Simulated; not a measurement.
**A two-dimensional sheet of SiGe of the honeycomb type: a line through a two-coordinate scan**

One line of a two-coordinate grid on a two-dimensional sheet of SiGe of the honeycomb type (2 atoms in the cell): buckling: height of Si1 above Ge2 is varied, at lattice constant a of the sheet (both vectors scaled alike) = 4.099 Å.

Program: an electronic-structure code. Level of theory: DFT PBE, scalar-relativistic, plane waves, PAW. These are calculated values, not measurements.

29 further runs of the same task are left out: 29 set aside as unsound or not needed. Runs told in other sessions of the task aren't counted.

## 1. Starting point

Symmetry: P3m1, No. 156, trigonal system. The conventional cell has a = 4.099 Å, b = 4.099 Å, c = 28.000 Å, α = 90.00°, β = 90.00°, γ = 120.00°. Si (site symmetry 3m) has 3 Ge at 2.37 Å in its first shell of neighbours. Ge (site symmetry 3m) has 3 Si at 2.37 Å in its first shell of neighbours.

As a file:

```cif
data_structure
_symmetry_space_group_name_H-M 'P 1'
_symmetry_Int_Tables_number 1
_cell_length_a 4.0990
_cell_length_b 4.0990
_cell_length_c 28.0000
_cell_angle_alpha 90.000
_cell_angle_beta 90.000
_cell_angle_gamma 120.000
_cell_volume 407.42
loop_
_atom_site_label
_atom_site_type_symbol
_atom_site_fract_x
_atom_site_fract_y
_atom_site_fract_z
_atom_site_occupancy
Si1 Si 0.33333 0.66667 0.50255 1
Ge1 Ge 0.66667 0.33333 0.49745 1
```

This is the geometry of the first run shown, built on a cell relaxed beforehand with the same method.

## 2. What is varied

Atoms count from 1 in the order of the input.

The lattice constant and the buckling of a sheet are varied, nothing relaxed.

First coordinate, lattice constant a of the sheet (both vectors scaled alike): 8 values from 3.744 to 4.099 Å. Second coordinate, buckling: height of Si1 above Ge2: 8 values from 0.000 to 1.000 Å.

Nothing else is relaxed. Points are written as (first, second).

## 3. Grid point (4.099 Å, 0.143 Å)

Along c the cell is not periodic, so the sheet has no images above or below.

Contents of input.yaml:

```yaml
crystal:
  lattice:
    - [4.099, 0.0, 0.0]
    - [-2.0495, 3.5498381301, 0.0]
    - [0.0, 0.0, 28.0]
  atoms:
    - { symbol: Si, position: [0.3333333333, 0.6666666667, 0.5025535714] }
    - { symbol: Ge, position: [0.6666666667, 0.3333333333, 0.4974464286] }
  periodic: [true, true, false]
basis:
  ecutwfc: 420
kpoints:
  mp_grid: { grid: [12, 12, 1] }
hamiltonian:
  xc: pbe
  pseudopotentials: { kind: paw, paw: { folder: soft_1 } }
scf:
  occupations: { method: gaussian, width: 0.1 }
output:
  forces: true
  stress: true
  eigenvalues: true
```

Started as:

```
$ dft run input.yaml --threads 1 --pin off --max-ram 3072MiB --backend cpu --events-out ev --progress --plain --runs-dir out
```

The program printed:

```text
Warning: RAYON_NUM_THREADS=1 ignored (pool sized by the plan → 1); use --threads N
Engine: dft, x86_64-unknown-linux-gnu
Pseudopotentials: kind: paw
Pseudopotential: Si, paw, valence charge 4, recommended cutoff 420 eV (normal), <dir>
Pseudopotential: Ge, paw, valence charge 14, recommended cutoff 420 eV (normal), <dir>
Functional definition: PBE
  parameter kappa = 0.804
  parameter beta = 0.06672455060314922
  exchange = pbe_x(kappa = kappa, mu = beta*pi^2/3)
  correlation = pbe_c(beta = beta)
Crystal: 2 atoms, lattice volume = 407.422 Å³
Basis set: ecut = 420 eV, 7917 PW (Γ), exchange–correlation on 60×60×384 points (8 copies of the dense FFT grid, shifted against one another)
Bands: 13, of which v1, the nominal top of the filled ones, is band 9 counted from 1 (8 counted from 0)
Symmetry: 6 space group operations
Space group: P3m1 (ITA 156), of the structure as read, at distance tolerance 7.4e-5 Å
k-points: 19 of 144 (time reversal used)
Non-local potential: Si, projectors of the file, l = 0: 2, l = 1: 2, l = 2: 1
Non-local potential: Ge, projectors of the file, l = 0: 2, l = 1: 2, l = 2: 3, l = 3: 1
PAW form: soft (Blöchl's): semilocal exchange-correlation on the pseudo side does not see the compensation charge
PAW one-centre angular grid: Si, 110 points (default); XC on 64 Gauss nodes
PAW one-centre angular grid: Ge, 590 points (default); XC on 64 Gauss nodes
Initial density: superposition of atomic densities (neutral atoms: chi_scale 0, normalization atom)
Initial wavefunctions: pseudopotential atomic-orbital guess
Functional: x = pbe(κ = 0.804, μ = 0.2195149727645171), c = pbe(β = 0.06672455060314922)
iter 1 solved again at ethr=2.82e-3 eV; its pass at ethr=3.10e-3 eV (dr2=5.07e-1 eV) is discarded
SCF iter   1: F=—  HF=-4929.555548 eV  |F-HF|=—  |Δ(HF+E_count)|=         —  Δρ=1.18e-2  dr2=5.10e-1  ethr=2.82e-3  ⟨swp⟩=1.1  Hψ=2617  notcnv=0
preconditioner: auto → LDOS  [insulator: Δε(μ)=0.411 eV  Ē_g=8.613 eV  σ=0.100 eV  W_gap=0.84  n_scr=14 (ndim 8)  ℏωp=5.2 eV  f_vac=0.801  D(μ)=0.31/eV (n_scr^D=2)  ε∞_Penn≈1.4  β→1.0]
SCF iter   2: F=—  HF=-4929.469522 eV  |F-HF|=—  |Δ(HF+E_count)|=   8.60e-2  Δρ=2.33e-3  dr2=4.79e-2  ethr=2.82e-3  ⟨swp⟩=4.2  Hψ=568  notcnv=0  defer=1
SCF iter   3: F=—  HF=-4929.458602 eV  |F-HF|=—  |Δ(HF+E_count)|=   1.09e-2  Δρ=1.18e-3  dr2=1.81e-2  ethr=2.66e-4  ⟨swp⟩=3.5  Hψ=671  notcnv=0
SCF iter   4: F=—  HF=-4929.454496 eV  |F-HF|=—  |Δ(HF+E_count)|=   4.11e-3  Δρ=1.48e-4  dr2=2.04e-4  ethr=1.01e-4  ⟨swp⟩=2.6  Hψ=385  notcnv=0
SCF iter   5: F=—  HF=-4929.454502 eV  |F-HF|=—  |Δ(HF+E_count)|=   6.37e-6  Δρ=6.27e-5  dr2=4.90e-5  ethr=1.13e-6  ⟨swp⟩=3.6  Hψ=547  notcnv=0
SCF iter   6: F=—  HF=-4929.454499 eV  |F-HF|=—  |Δ(HF+E_count)|=   2.98e-6  Δρ=1.52e-5  dr2=1.04e-6  ethr=2.72e-7  ⟨swp⟩=3.3  Hψ=460  notcnv=0
SCF iter   7: F=-4929.454501 eV  HF=-4929.454501 eV  |F-HF|=7.53e-8  |Δ(HF+E_count)|=   1.77e-6  Δρ=5.74e-6  dr2=9.59e-8  ethr=5.56e-10  ⟨swp⟩=14.1  Hψ=1803  notcnv=0
SCF 1 converged in 7 iterations: F = -4929.454501 eV  dr2 = 9.59e-8
SCF converged after 7 iterations
Free energy (F): -4929.454501 eV
Harris-Foulkes:  -4929.454501 eV  (|F-HF|=7.53e-8)
Internal energy: -4929.453242 eV  (E = F + TS)
E sigma→0 (E₀):  -4929.453871 eV
Entropy (-TS):   -0.001260 eV (-0.630 meV/atom)
Fermi energy:    -4.572165 eV
--- Per-component energies (eV) ---
  E_band       = -373.506529
  E_kinetic    = 128.933327
  E_local      = -15308.152507  (includes V_loc(G=0)·N_el)
  E_nonlocal   = 239.690579
  E_hartree    = 7483.759636
  E_xc         = -125.231303
  E_vxc        = -108.924781  (∫ρ·V_xc dr)
  E_paw        = -2524.444058  (= ΣΔE_a)
  E_vpaw       = -292.552913  (= ΣTr[D̂ρ^β])
  E_aug_tail   = 0.000056  (compensation charges beyond the density's cutoff)
  E_ewald      = 5175.991029
  E_smearing   = -0.001260  (= −TS)
  E_closure    = 0.000000  (closes the sum)
  Σ components = -4929.454501   (vs F -4929.454501, Δ=0.00e0)
--- Forces (eV/Å), atoms counted from 1 ---
  atom   1  Si     0.00000000    -0.00000000     0.18726464
  atom   2  Ge     0.00000000     0.00000000    -0.18723533
  max |Σ_I F_I| component: 2.93e-5 eV/Å
--- 2D stress c σ (N/m, compression-positive) ---
       -2.349555      -0.000000      -0.000000
        0.000000      -2.349555       0.000000
        0.000000       0.000000       0.000000
  P = ½ c Tr σ = -2.3496 N/m
--- Band table (eV; the first three rows and the last of 19) ---
  k-point 0: bands = ["-29.5019", "-29.4924", "-29.4924", "-29.4732", "-29.4732", "-15.9659", "-7.3737", "-6.3004", "-6.3004", "-5.2054", "-1.8316", "-1.8316", "-1.3822"]
  k-point 1: bands = ["-29.5016", "-29.4925", "-29.4920", "-29.4733", "-29.4732", "-15.8951", "-7.4015", "-7.1263", "-6.4293", "-4.3793", "-1.8493 (-1.8493°)", "-1.5551", "-1.3057"]
  k-point 2: bands = ["-29.5009", "-29.4926", "-29.4909", "-29.4736", "-29.4733", "-15.6844", "-8.5456", "-7.0545", "-6.7318", "-3.6882", "-1.4785 (-1.4785°)", "-1.1294", "-0.8114"]
  k-point 18: bands = ["-29.4965", "-29.4916", "-29.4877", "-29.4746", "-29.4743", "-13.5039", "-12.6191", "-9.0723", "-4.5386", "-4.5055", "-0.0465", "-0.0213", "0.4485"]
  ° read free of the cell's end (the report's vacuum.weakly_bound_levels)
```

Wall time 12 s (1 thread of Intel Xeon Platinum 8259CL at 2.50GHz (Skylake/Cascade Lake), shared host); peak memory 0.56 GiB.

From the log: work function 4.59 eV (top face), 4.55 eV (bottom face).

## 4. Point (4.099 Å, 0.286 Å)

Changes to input.yaml since step 3:

```diff
@@ -6,4 +6,4 @@
   atoms:
-    - { symbol: Si, position: [0.3333333333, 0.6666666667, 0.5025535714] }
-    - { symbol: Ge, position: [0.6666666667, 0.3333333333, 0.4974464286] }
+    - { symbol: Si, position: [0.3333333333, 0.6666666667, 0.5051071429] }
+    - { symbol: Ge, position: [0.6666666667, 0.3333333333, 0.4948928571] }
   periodic: [true, true, false]
```

Started as:

```
$ dft run input.yaml --threads 1 --pin off --max-ram 3072MiB --backend cpu --events-out ev --progress --plain --runs-dir out
```

The program printed:

```text
[... 34 lines left out ...]
SCF 1 converged in 8 iterations: F = -4929.488883 eV  dr2 = 3.77e-9
SCF converged after 8 iterations
Free energy (F): -4929.488883 eV
Harris-Foulkes:  -4929.488883 eV  (|F-HF|=1.36e-8)
Internal energy: -4929.487657 eV  (E = F + TS)
E sigma→0 (E₀):  -4929.488270 eV
Entropy (-TS):   -0.001225 eV (-0.613 meV/atom)
Fermi energy:    -4.577948 eV
--- Per-component energies (eV) ---
  E_band       = -371.682302
  E_kinetic    = 128.771513
  E_local      = -15293.215810  (includes V_loc(G=0)·N_el)
  E_nonlocal   = 239.462069
  E_hartree    = 7477.063477
  E_xc         = -125.277889
  E_vxc        = -108.950009  (∫ρ·V_xc dr)
  E_paw        = -2524.047578  (= ΣΔE_a)
  E_vpaw       = -291.879242  (= ΣTr[D̂ρ^β])
  E_aug_tail   = 0.000057  (compensation charges beyond the density's cutoff)
  E_ewald      = 5167.756505
  E_smearing   = -0.001225  (= −TS)
  E_closure    = -0.000000  (closes the sum)
  Σ components = -4929.488883   (vs F -4929.488883, Δ=0.00e0)
--- Forces (eV/Å), atoms counted from 1 ---
  atom   1  Si    -0.00000000    -0.00000000     0.26806120
  atom   2  Ge    -0.00000000     0.00000000    -0.26804609
  max |Σ_I F_I| component: 1.51e-5 eV/Å
--- 2D stress c σ (N/m, compression-positive) ---
       -2.347345      -0.000000      -0.000000
        0.000000      -2.347345       0.000000
        0.000000       0.000000       0.000000
  P = ½ c Tr σ = -2.3473 N/m
--- Band table (eV; the first three rows and the last of 19) ---
  k-point 0: bands = ["-29.4046", "-29.3834", "-29.3834", "-29.3725", "-29.3725", "-15.8410", "-7.4352", "-6.1413", "-6.1413", "-5.0209", "-1.7276", "-1.7276", "-1.5489"]
  k-point 1: bands = ["-29.4043", "-29.3835", "-29.3831", "-29.3726", "-29.3724", "-15.7702", "-7.5027", "-6.9065", "-6.2710", "-4.2172", "-1.7492 (-1.7491°)", "-1.4938", "-1.4528"]
  k-point 2: bands = ["-29.4035", "-29.3837", "-29.3824", "-29.3729", "-29.3720", "-15.5596", "-8.4623", "-7.0125", "-6.5749", "-3.5453", "-1.4523 (-1.4523°)", "-1.3401", "-0.7172"]
  k-point 18: bands = ["-29.3994", "-29.3839", "-29.3811", "-29.3726", "-29.3712", "-13.3808", "-12.4980", "-8.9285", "-4.5431", "-4.5156", "-0.0995", "0.1329", "0.6165"]
  ° read free of the cell's end (the report's vacuum.weakly_bound_levels)
```

Run time: 17 s. Hardware: 1 thread of Intel Xeon Platinum 8259CL at 2.50GHz (Skylake/Cascade Lake), shared host; peak memory 0.56 GiB.

This gives work function 4.62 eV (top face), 4.54 eV (bottom face).

## 5. Point (4.099 Å, 0.429 Å)

Changes to input.yaml since step 4:

```diff
@@ -6,4 +6,4 @@
   atoms:
-    - { symbol: Si, position: [0.3333333333, 0.6666666667, 0.5051071429] }
-    - { symbol: Ge, position: [0.6666666667, 0.3333333333, 0.4948928571] }
+    - { symbol: Si, position: [0.3333333333, 0.6666666667, 0.5076607143] }
+    - { symbol: Ge, position: [0.6666666667, 0.3333333333, 0.4923392857] }
   periodic: [true, true, false]
@@ -22 +22,5 @@
   eigenvalues: true
+  write_density: true
+  write_potential: true
+  elf: true
+  volumetric_format: npy
```

Started as:

```
$ dft run input.yaml --threads 1 --pin off --max-ram 3072MiB --backend cpu --events-out ev --progress --plain --runs-dir out
```

The program printed:

```text
Warning: RAYON_NUM_THREADS=1 ignored (pool sized by the plan → 1); use --threads N
Engine: dft, x86_64-unknown-linux-gnu
Pseudopotentials: kind: paw
Pseudopotential: Si, paw, valence charge 4, recommended cutoff 420 eV (normal), <dir>
Pseudopotential: Ge, paw, valence charge 14, recommended cutoff 420 eV (normal), <dir>
Functional definition: PBE
  parameter kappa = 0.804
  parameter beta = 0.06672455060314922
  exchange = pbe_x(kappa = kappa, mu = beta*pi^2/3)
  correlation = pbe_c(beta = beta)
Crystal: 2 atoms, lattice volume = 407.422 Å³
Basis set: ecut = 420 eV, 7917 PW (Γ), exchange–correlation on 60×60×384 points (8 copies of the dense FFT grid, shifted against one another)
Bands: 13, of which v1, the nominal top of the filled ones, is band 9 counted from 1 (8 counted from 0)
Symmetry: 6 space group operations
Space group: P3m1 (ITA 156), of the structure as read, at distance tolerance 7.4e-5 Å
k-points: 19 of 144 (time reversal used)
Non-local potential: Si, projectors of the file, l = 0: 2, l = 1: 2, l = 2: 1
Non-local potential: Ge, projectors of the file, l = 0: 2, l = 1: 2, l = 2: 3, l = 3: 1
PAW form: soft (Blöchl's): semilocal exchange-correlation on the pseudo side does not see the compensation charge
PAW one-centre angular grid: Si, 110 points (default); XC on 64 Gauss nodes
PAW one-centre angular grid: Ge, 590 points (default); XC on 64 Gauss nodes
Initial density: superposition of atomic densities (neutral atoms: chi_scale 0, normalization atom)
Initial wavefunctions: pseudopotential atomic-orbital guess
Functional: x = pbe(κ = 0.804, μ = 0.2195149727645171), c = pbe(β = 0.06672455060314922)
iter 1 solved again at ethr=2.88e-3 eV; its pass at ethr=3.10e-3 eV (dr2=5.18e-1 eV) is discarded
SCF iter   1: F=—  HF=-4929.637520 eV  |F-HF|=—  |Δ(HF+E_count)|=         —  Δρ=1.15e-2  dr2=5.21e-1  ethr=2.88e-3  ⟨swp⟩=1.0  Hψ=2600  notcnv=0
preconditioner: auto → LDOS  [insulator: Δε(μ)=0.389 eV  Ē_g=8.479 eV  σ=0.100 eV  W_gap=0.60  n_scr=14 (ndim 8)  ℏωp=5.2 eV  f_vac=0.798  D(μ)=0.22/eV (n_scr^D=2)  ε∞_Penn≈1.4  β→1.0]
SCF iter   2: F=—  HF=-4929.539156 eV  |F-HF|=—  |Δ(HF+E_count)|=   9.84e-2  Δρ=2.48e-3  dr2=5.82e-2  ethr=2.88e-3  ⟨swp⟩=3.8  Hψ=573  notcnv=0
SCF iter   3: F=—  HF=-4929.528073 eV  |F-HF|=—  |Δ(HF+E_count)|=   1.11e-2  Δρ=1.34e-3  dr2=3.31e-2  ethr=3.23e-4  ⟨swp⟩=3.7  Hψ=670  notcnv=0
SCF iter   4: F=—  HF=-4929.522404 eV  |F-HF|=—  |Δ(HF+E_count)|=   5.67e-3  Δρ=2.03e-4  dr2=3.81e-4  ethr=1.84e-4  ⟨swp⟩=2.0  Hψ=362  notcnv=0
SCF iter   5: F=—  HF=-4929.522359 eV  |F-HF|=—  |Δ(HF+E_count)|=   4.49e-5  Δρ=7.55e-5  dr2=3.98e-5  ethr=2.12e-6  ⟨swp⟩=3.9  Hψ=517  notcnv=0
SCF iter   6: F=—  HF=-4929.522355 eV  |F-HF|=—  |Δ(HF+E_count)|=   4.03e-6  Δρ=1.88e-5  dr2=1.14e-6  ethr=2.21e-7  ⟨swp⟩=2.7  Hψ=452  notcnv=0
SCF iter   7: F=—  HF=-4929.522356 eV  |F-HF|=—  |Δ(HF+E_count)|=   1.31e-6  Δρ=7.31e-6  dr2=1.98e-7  ethr=5.56e-10  ⟨swp⟩=21.3  Hψ=2753  notcnv=0
SCF iter   8: F=-4929.522357 eV  HF=-4929.522357 eV  |F-HF|=1.41e-8  |Δ(HF+E_count)|=   2.56e-7  Δρ=1.03e-6  dr2=9.53e-9  ethr=5.56e-10  ⟨swp⟩=14.5  Hψ=2153  notcnv=0
SCF 1 converged in 8 iterations: F = -4929.522357 eV  dr2 = 9.53e-9
SCF converged after 8 iterations
Free energy (F): -4929.522357 eV
Harris-Foulkes:  -4929.522357 eV  (|F-HF|=1.41e-8)
Internal energy: -4929.521039 eV  (E = F + TS)
E sigma→0 (E₀):  -4929.521698 eV
Entropy (-TS):   -0.001318 eV (-0.659 meV/atom)
Fermi energy:    -4.590193 eV
--- Per-component energies (eV) ---
  E_band       = -368.882828
  E_kinetic    = 128.482515
  E_local      = -15268.529463  (includes V_loc(G=0)·N_el)
  E_nonlocal   = 239.117328
  E_hartree    = 7465.961132
  E_xc         = -125.302635
  E_vxc        = -108.933134  (∫ρ·V_xc dr)
  E_paw        = -2523.489350  (= ΣΔE_a)
  E_vpaw       = -290.940579  (= ΣTr[D̂ρ^β])
  E_aug_tail   = 0.000058  (compensation charges beyond the density's cutoff)
  E_ewald      = 5154.239377
  E_smearing   = -0.001318  (= −TS)
  E_closure    = -0.000000  (closes the sum)
  Σ components = -4929.522357   (vs F -4929.522357, Δ=0.00e0)
--- Forces (eV/Å), atoms counted from 1 ---
  atom   1  Si     0.00000000    -0.00000000     0.16642172
  atom   2  Ge     0.00000000     0.00000000    -0.16637918
  max |Σ_I F_I| component: 4.25e-5 eV/Å
--- 2D stress c σ (N/m, compression-positive) ---
       -2.386409       0.000000       0.000000
        0.000000      -2.386409       0.000000
        0.000000       0.000000       0.000000
  P = ½ c Tr σ = -2.3864 N/m
--- Band table (eV; the first three rows and the last of 19) ---
  k-point 0: bands = ["-29.2592", "-29.2326", "-29.2326", "-29.2113", "-29.2113", "-15.6394", "-7.5339", "-5.8869", "-5.8869", "-4.7251", "-1.7874", "-1.5660", "-1.5660"]
  k-point 1: bands = ["-29.2589", "-29.2328", "-29.2326", "-29.2114", "-29.2110", "-15.5686", "-7.6081", "-6.6167", "-6.0178", "-3.9531", "-1.7523 (-1.7523°)", "-1.5924", "-1.2946"]
  k-point 2: bands = ["-29.2582", "-29.2332", "-29.2326", "-29.2115", "-29.2100", "-15.3581", "-8.3552", "-6.9248", "-6.3239", "-3.3152", "-1.7290", "-1.2157", "-0.5743"]
  k-point 18: bands = ["-29.2544", "-29.2345", "-29.2332", "-29.2101", "-29.2073", "-13.1838", "-12.3039", "-8.6988", "-4.5534", "-4.5338", "-0.1849", "0.3736", "0.8841"]
  ° read free of the cell's end (the report's vacuum.weakly_bound_levels)
```

Run time: 19 s. Hardware: 1 thread of Intel Xeon Platinum 8259CL at 2.50GHz (Skylake/Cascade Lake), shared host; peak memory 0.56 GiB.

Read from this run: work function 4.64 eV (top face), 4.54 eV (bottom face).

Density in a lattice plane of the grid's cell (edges 4.10 and 28.00 Å, at 0.333 of the third edge), which holds Ge.

Values in e/Å³, 12 rows by 6 columns:
```
 0.00  0.00  0.00  0.00  0.00  0.00
 0.00  0.00  0.00  0.00  0.00  0.00
 0.00  0.00  0.00  0.00  0.00  0.00
 0.00  0.00  0.00  0.00  0.00  0.00
 0.01  0.01  0.01  0.01  0.01  0.01
 0.27  0.18  0.27  1.25 31.40  1.25
 0.01  0.00  0.01  0.01  0.01  0.01
 0.00  0.00  0.00  0.00  0.00  0.00
 0.00  0.00  0.00  0.00  0.00  0.00
 0.00  0.00  0.00  0.00  0.00  0.00
 0.00  0.00  0.00  0.00  0.00  0.00
 0.00  0.00  0.00  0.00  0.00  0.00
```
Columns run along the first of these edges and rows up along the second, over one cell in 6 and 12 even steps from the bottom left corner. Atoms in the plane (fractional): Ge at (0.67, 0.49).

ELF in the same plane.

Ten even steps from '0' (0.00) to '9' (0.67):
```
000000
000000
000000
000000
000000
000000
000000
000000
666555
979545
525999
000121
000000
000000
000000
000000
000000
000000
000000
000000
```
Columns run along the first of these edges and rows up along the second, over one cell in 6 and 20 even steps from the bottom left corner. Atoms in the plane (fractional): Ge at (0.67, 0.49).

Both are smooth fields of the valence electrons: close to the nuclei they are not physical.

The highest ELF values outside the cores: 0.90 on the Si–Ge line, 1.0 Å from Si; 0.88 beside Si, off the lines to its neighbours, 1.0 Å from Si; 0.70 beside Ge, off the lines to its neighbours, 1.4 Å from Ge.

(Part 1 of 2 ends here.)
